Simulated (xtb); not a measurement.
**C2H10BN (B(NHMe2)H3), step by step**

Aim: a geometry optimisation (GFN1-xTB), then the harmonic vibrations (GFN1-xTB) of C2H10BN (B(NHMe2)H3). 

The results are computed with xtb 6.7.1.

3 further runs of the same task are left out: 3 set aside as unsound or not needed.

### 1 The system as given

C2H10BN: 14 atoms, total charge 0, spin state singlet. SMILES: `[H]B([H])([H])<-N(C)C`. The shape is that of a GFN2-xTB optimisation. The run starts from this shape.

Bond lengths: B1–N2 1.645 Å, N2–C3 1.457 Å, N2–C4 1.457 Å, N2–H5 1.016 Å, C3–H6 1.087 Å, C3–H7 1.089 Å, C3–H8 1.094 Å, C4–H9 1.094 Å, C4–H10 1.087 Å, C4–H11 1.089 Å, B1–H12 1.193 Å, B1–H13 1.193 Å, B1–H14 1.191 Å. Some angles: B1–N2–C3 111.9°, B1–N2–C4 111.8°, C3–N2–C4 111.3°, B1–N2–H5 103.5°, C3–N2–H5 109.0°, C4–N2–H5 108.9°, N2–B1–H12 105.7°, N2–B1–H13 105.6°, N2–B1–H14 106.5°, N2–C3–H6 109.5°.

### 2 A geometry optimisation at GFN1-xTB (GBSA methanol, etemp 1 K) (run 1)

The input, xtb.inp:

```
$chrg 0
$spin 0
$end
```

The input, struc.tmol:

```
$coord
      0.304718337596      0.577745968082     -2.809210165085  b
      0.312031577698      0.586608783606      0.299521590753  n
      1.776720502373     -1.503617282842      1.329762479377  c
     -2.241252978329      0.622891525199      1.327778266946  c
      1.184820485618      2.238890820673      0.741471839519  h
      3.687573765072     -1.435303683437      0.579541207900  h
      0.914343985400     -3.271040332682      0.726505208612  h
      1.842275101636     -1.446264094960      3.395932332259  h
     -2.232579135417      0.729453181367      3.393248921162  h
     -3.263292455571      2.230916176427      0.560417179519  h
     -3.211230500838     -1.094094734375      0.741320661429  h
      2.472253099803      0.633757450416     -3.425393162542  h
     -0.805514657883      2.442905653087     -3.419119271808  h
     -0.740923818943     -1.312830533300     -3.441739293520  h
$end
```

On the command line:

```
$ xtb struc.tmol --opt vtight --dipole --gbsa methanol --gfn 1 --etemp 1 --input xtb.inp --parallel 1 | tee xtb.out
```

Standard output:

```text
* xtb version 6.7.1
[...]
      * Solvation model:               GBSA
        Solvent                        methanol
[...]
        Solvent mass                       3.2040E+01 g/mol
[...]
          :  # basis functions                  36          :
[...]
          :  # electrons                        26          :
[...]
          :  Hamiltonian                  GFN1-xTB          :
[...]
          :  net charge                          0          :
          :  unpaired electrons                  0          :
[...]
   *** convergence criteria satisfied after 9 iterations ***
[...]
   *** GEOMETRY OPTIMIZATION CONVERGED AFTER 10 ITERATIONS ***
[...]
   *** convergence criteria satisfied after 3 iterations ***
[...]
         ::                     SUMMARY                     ::
         :::::::::::::::::::::::::::::::::::::::::::::::::::::
         :: total energy             -14.198085346402 Eh    ::
         :: total w/o Gsasa/hb       -14.193468786092 Eh    ::
         :: gradient norm              0.000046254633 Eh/a0 ::
         :: HOMO-LUMO gap              7.536106449312 eV    ::
         ::.................................................::
         :: SCC energy               -14.364083868926 Eh    ::
         :: -> electrostatic           0.028549839884 Eh    ::
         :: -> Gsolv                  -0.015147534821 Eh    ::
         ::    -> Gelec               -0.010530974511 Eh    ::
         ::    -> Gsasa               -0.004929149937 Eh    ::
         ::    -> Ghb                 -0.002065637159 Eh    ::
         ::    -> Gshift               0.002378226786 Eh    ::
         :: repulsion energy           0.170237209925 Eh    ::
         :: dispersion energy         -0.004238687401 Eh    ::
         :: halogen bond corr.         0.000000000000 Eh    ::
[...]
        13        2.0000           -0.4164148             -11.3312 (HOMO)
        14                         -0.1394679              -3.7951 (LUMO)
[...]
     #   Z sym  total        # sym  WBO       # sym  WBO       # sym  WBO
 ---------------------------------------------------------------------------
     1   5 b    3.593 --    14 h    0.962    12 h    0.957    13 h    0.957
                             2 n    0.672
     2   7 n    3.512 --     3 c    0.960     4 c    0.960     5 h    0.929
                             1 b    0.672
     3   6 c    3.952 --     7 h    0.988     8 h    0.987     6 h    0.986
                             2 n    0.960
     4   6 c    3.952 --    11 h    0.988     9 h    0.987    10 h    0.986
                             2 n    0.960
     5   1 h    0.964 --     2 n    0.929
     6   1 h    1.008 --     3 c    0.986
     7   1 h    1.006 --     3 c    0.988
     8   1 h    1.001 --     3 c    0.987
     9   1 h    1.001 --     4 c    0.987
[...]
          | TOTAL ENERGY              -14.198085346402 Eh   |
          | GRADIENT NORM               0.000046254633 Eh/α |
          | HOMO-LUMO GAP               7.536106449312 eV   |
           -------------------------------------------------
[...]
```

Standard error:

```text
normal termination of xtb
```

It took 0.12 s on 1 thread of Intel Xeon Platinum 8488C (Sapphire Rapids), shared host.

The path in brief:

```csv
step,energy from the first frame kept (eV)
0,0.0000
1,-0.0281
2,-0.0349
3,-0.0356
4,-0.0358
5,-0.0358
6,-0.0358
7,-0.0358
8,-0.0358
9,-0.0358
```

After the run. Bond lengths: B1–N2 1.646 Å, N2–C3 1.473 Å, N2–C4 1.473 Å, N2–H5 1.016 Å, C3–H6 1.088 Å, C3–H7 1.089 Å, C3–H8 1.089 Å, C4–H9 1.089 Å, C4–H10 1.088 Å, C4–H11 1.089 Å, B1–H12 1.208 Å, B1–H13 1.208 Å, B1–H14 1.209 Å. Some angles: B1–N2–C3 112.7°, B1–N2–C4 112.7°, C3–N2–C4 110.4°, B1–N2–H5 107.2°, C3–N2–H5 106.8°, C4–N2–H5 106.8°, N2–B1–H12 105.2°, N2–B1–H13 105.2°, N2–B1–H14 106.5°, N2–C3–H6 108.5°.

### 3 The harmonic vibrations at GFN1-xTB (GBSA methanol, etemp 1 K, symmetry threshold 0.01) (run 2)

The input, xcontrol:

```
$chrg 0
$spin 0
$hess
   step=0.002
$symmetry
   desy=0.01
$end
```

The input, mol.coord:

```
$coord
      0.310765461195      0.584397804041     -2.851237674097  b
      0.309650522781      0.580070331215      0.258646814678  n
      1.773564659745     -1.532700167900      1.329441225935  c
     -2.259375451864      0.620529367543      1.331860075375  c
      1.173066389123      2.196976695229      0.828323652207  h
      3.692827203699     -1.434944635473      0.596321975887  h
      0.904687484903     -3.311272601876      0.768041388832  h
      1.803932558568     -1.390044742752      3.382723146648  h
     -2.155535001316      0.736067222803      3.384499489205  h
     -3.250593496014      2.263362773987      0.590917359170  h
     -3.250423420663     -1.096230124895      0.780683656605  h
      2.512674341609      0.678014836254     -3.449184814451  h
     -0.852568838386      2.456587270230     -3.448410026740  h
     -0.712710207903     -1.350776233883     -3.502626269255  h
$end
```

On the command line:

```
$ xtb mol.coord --gbsa methanol --dipole --hess --etemp 1 --input xcontrol --gfn1 -P 1 > xtb.out 2> xtb.err
```

Standard output (excerpt; [...] marks lines left out):

```text
* xtb version 6.7.1
[...]
[WARNING] Please study the warnings concerning your input carefully
-1- prog_main_parseArguments: The use of '--gfn1' is discouraged, please use '--gfn 1' next time
########################################################################
[...]
      * Solvation model:               GBSA
        Solvent                        methanol
[...]
        Solvent mass                       3.2040E+01 g/mol
[...]
          :  # basis functions                  36          :
[...]
          :  # electrons                        26          :
[...]
          :  Hamiltonian                  GFN1-xTB          :
[...]
          :  net charge                          0          :
          :  unpaired electrons                  0          :
[...]
   *** convergence criteria satisfied after 9 iterations ***
[...]
         ::                     SUMMARY                     ::
         :::::::::::::::::::::::::::::::::::::::::::::::::::::
         :: total energy             -14.198085345988 Eh    ::
         :: total w/o Gsasa/hb       -14.193468785414 Eh    ::
         :: gradient norm              0.000047022594 Eh/a0 ::
         :: HOMO-LUMO gap              7.536104682482 eV    ::
         ::.................................................::
         :: SCC energy               -14.364083177548 Eh    ::
         :: -> electrostatic           0.028550093572 Eh    ::
         :: -> Gsolv                  -0.015147614334 Eh    ::
         ::    -> Gelec               -0.010531053761 Eh    ::
         ::    -> Gsasa               -0.004929157393 Eh    ::
         ::    -> Ghb                 -0.002065629966 Eh    ::
         ::    -> Gshift               0.002378226786 Eh    ::
         :: repulsion energy           0.170236519264 Eh    ::
         :: dispersion energy         -0.004238687704 Eh    ::
         :: halogen bond corr.         0.000000000000 Eh    ::
[...]
        13        2.0000           -0.4164150             -11.3312 (HOMO)
        14                         -0.1394680              -3.7951 (LUMO)
[...]
          | TOTAL ENERGY              -14.198085344740 Eh   |
          | TOTAL ENTHALPY            -14.066871964562 Eh   |
          | TOTAL FREE ENERGY         -14.102294383650 Eh   |
          | GRADIENT NORM               0.000046979359 Eh/α |
[...]
```

Standard error:

```text
normal termination of xtb
```

It took 0.66 s on 1 thread of Intel Xeon Platinum 8488C (Sapphire Rapids), shared host.

### 4 Summary of results

```
                                    quantity          value
    run 1, GFN1-xTB: total energy at the end   -14.19809 Eh
              run 1, GFN1-xTB: dipole moment         6.56 D
                run 1, GFN1-xTB: HOMO energy      -11.33 eV
                run 1, GFN1-xTB: LUMO energy       -3.80 eV
              run 1, GFN1-xTB: HOMO–LUMO gap        7.54 eV
          run 1, GFN1-xTB: dispersion energy  -11.13 kJ/mol
 run 1, GFN1-xTB: solvent term in the energy   -39.8 kJ/mol
 run 2, GFN1-xTB: lowest harmonic wavenumber       140 cm⁻¹
run 2, GFN1-xTB: highest harmonic wavenumber      3433 cm⁻¹
          run 2, GFN1-xTB: zero-point energy   325.7 kJ/mol
```

**Reading.** The optimisation (run 1, GFN1-xTB) took 10 steps and changed the energy by -0.036 eV. Mulliken charges (run 1, GFN1-xTB) run from -0.19 on N2 to +0.23 on H5. All 36 modes (run 2, GFN1-xTB) are real, so the shape is a minimum at this level. Mulliken charges (run 2, GFN1-xTB) run from -0.19 on N2 to +0.23 on H5.
